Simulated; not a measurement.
# Be2P3: one candidate structure, part 2 of 2

Aim: relax Be2P3 from this start, corundum type (R-3c, No. 167), and see where it ends.

DFT PBE, scalar-relativistic, plane waves, PAW. The steps go on from the part before.

## Step 4: Changed: pseudopotentials.kind paw, pseudopotentials.source jth, ecutwfc left out

input.yaml reads:

```yaml
crystal:
  lattice:
    - [2.9993706822, 1.7316874708, 4.228480976]
    - [-2.9993706822, 1.7316874708, 4.228480976]
    - [0.0, -3.4633749416, 4.228480976]
  atoms:
    - { symbol: Be, position: [0.8387743584, 0.8387743584, 0.8387743584] }
    - { symbol: Be, position: [0.6612256416, 0.6612256416, 0.6612256416] }
    - { symbol: Be, position: [0.1612256416, 0.1612256416, 0.1612256416] }
    - { symbol: Be, position: [0.3387743584, 0.3387743584, 0.3387743584] }
    - { symbol: P, position: [0.0942742382, 0.4057257618, 0.75] }
    - { symbol: P, position: [0.75, 0.0942742382, 0.4057257618] }
    - { symbol: P, position: [0.4057257618, 0.75, 0.0942742382] }
    - { symbol: P, position: [0.9057257618, 0.5942742382, 0.25] }
    - { symbol: P, position: [0.25, 0.9057257618, 0.5942742382] }
    - { symbol: P, position: [0.5942742382, 0.25, 0.9057257618] }
kpoints:
  mp_grid: { grid: [12, 12, 12] }
hamiltonian:
  xc: pbe
  pseudopotentials: { kind: paw, source: jth }
scf:
  occupations: { method: gaussian, width: 0.1 }
output:
  forces: true
  eigenvalues: true
  stress: true
```

On the command line:

```bash
$ dft run input.yaml --threads 1 --pin off --max-ram 2560MiB --backend cpu --events-out ev --progress --plain --runs-dir out
```

Standard output (excerpt; [...] marks lines left out):

```text
Warning: <dir> the checks of this Be dataset prove no rule for summing its radial tables, as where they were carried onto another mesh than they were made on, and Gregory's rule is taken, under which a leading mesh point left out moves its sums only by what lay on the interval it spanned. [...]
Warning: <dir> the checks of this P dataset prove no rule for summing its radial tables, as where they were carried onto another mesh than they were made on, and Gregory's rule is taken, under which a leading mesh point left out moves its sums only by what lay on the interval it spanned. [...]
Warning: RAYON_NUM_THREADS=1 ignored (pool sized by the plan → 1); use --threads N
[...]
Pseudopotentials: kind: paw
[...]
Entropy (-TS):   -0.025057 eV (-2.506 meV/atom)
Fermi energy:    8.765369 eV
[...]
--- Forces (eV/Å), atoms counted from 1 ---
  atom   1  Be    -0.00000000    -0.00000000     0.00031327
  atom   2  Be    -0.00000000    -0.00000000    -0.00031327
  atom   3  Be     0.00000000     0.00000000    -0.00031327
  atom   4  Be     0.00000000     0.00000000     0.00031327
  atom   5  P     -0.00065910     0.00000000    -0.00000000
  atom   6  P      0.00032955    -0.00057080     0.00000000
  atom   7  P      0.00032955     0.00057080     0.00000000
  atom   8  P      0.00065910     0.00000000     0.00000000
[...]
--- Stress (GPa, compression-positive) ---
       -0.015524       0.000000       0.000000
        0.000000      -0.015524       0.000000
        0.000000       0.000000      -0.030517
  P = ⅓ Tr σ = -0.0205 GPa (-0.205 kbar)
--- Band table (eV; the first three rows and the last of 189) ---
[...]
```

Run time: 87 s. Hardware: 1 thread of Intel Xeon 6975P-C (Granite Rapids), shared host; peak memory 2.2 GiB.

| run | ending | energy change | pressure (GPa) | gap (eV) | force (eV/Å) | cycles | time |
| --- | --- | --- | --- | --- | --- | --- | --- |
| step 3 | converged | - | 0.0 | 0.00 | 0.00 | - | 4.2 min |
| variant | converged | not comparable | 0.0 | 0.00 | 0.00 | 8 | 87 s |

After a change of potentials the difference of the totals has no physical meaning; pressure, gap, moments and forces, where computed, barely move.

## Step 5: Results

What follows sums up all 2 parts. Changes of volume or cell count from the first structure of part 1.

Formation energies count from the elements, computed with the same settings in runs not shown here.

```
                          quantity                                                                        value
               cell (conventional)  a = 5.999 Å, b = 5.999 Å, c = 12.685 Å, α = 90.00°, β = 90.00°, γ = 120.00°
                       space group                                                               R-3c (No. 167)
                            volume                                                                13.18 Å³/atom
                   gap on the mesh                                                                 none (metal)
formation energy from the elements                                                               +0.214 eV/atom
```

In words: The space group stayed R-3c, and from the first guess the volume went from 13.61 to 13.18 Å³/atom. The formation energy of +0.21 eV/atom is positive, so the elements lie lower than this structure; another structure of the compound can lie lower.
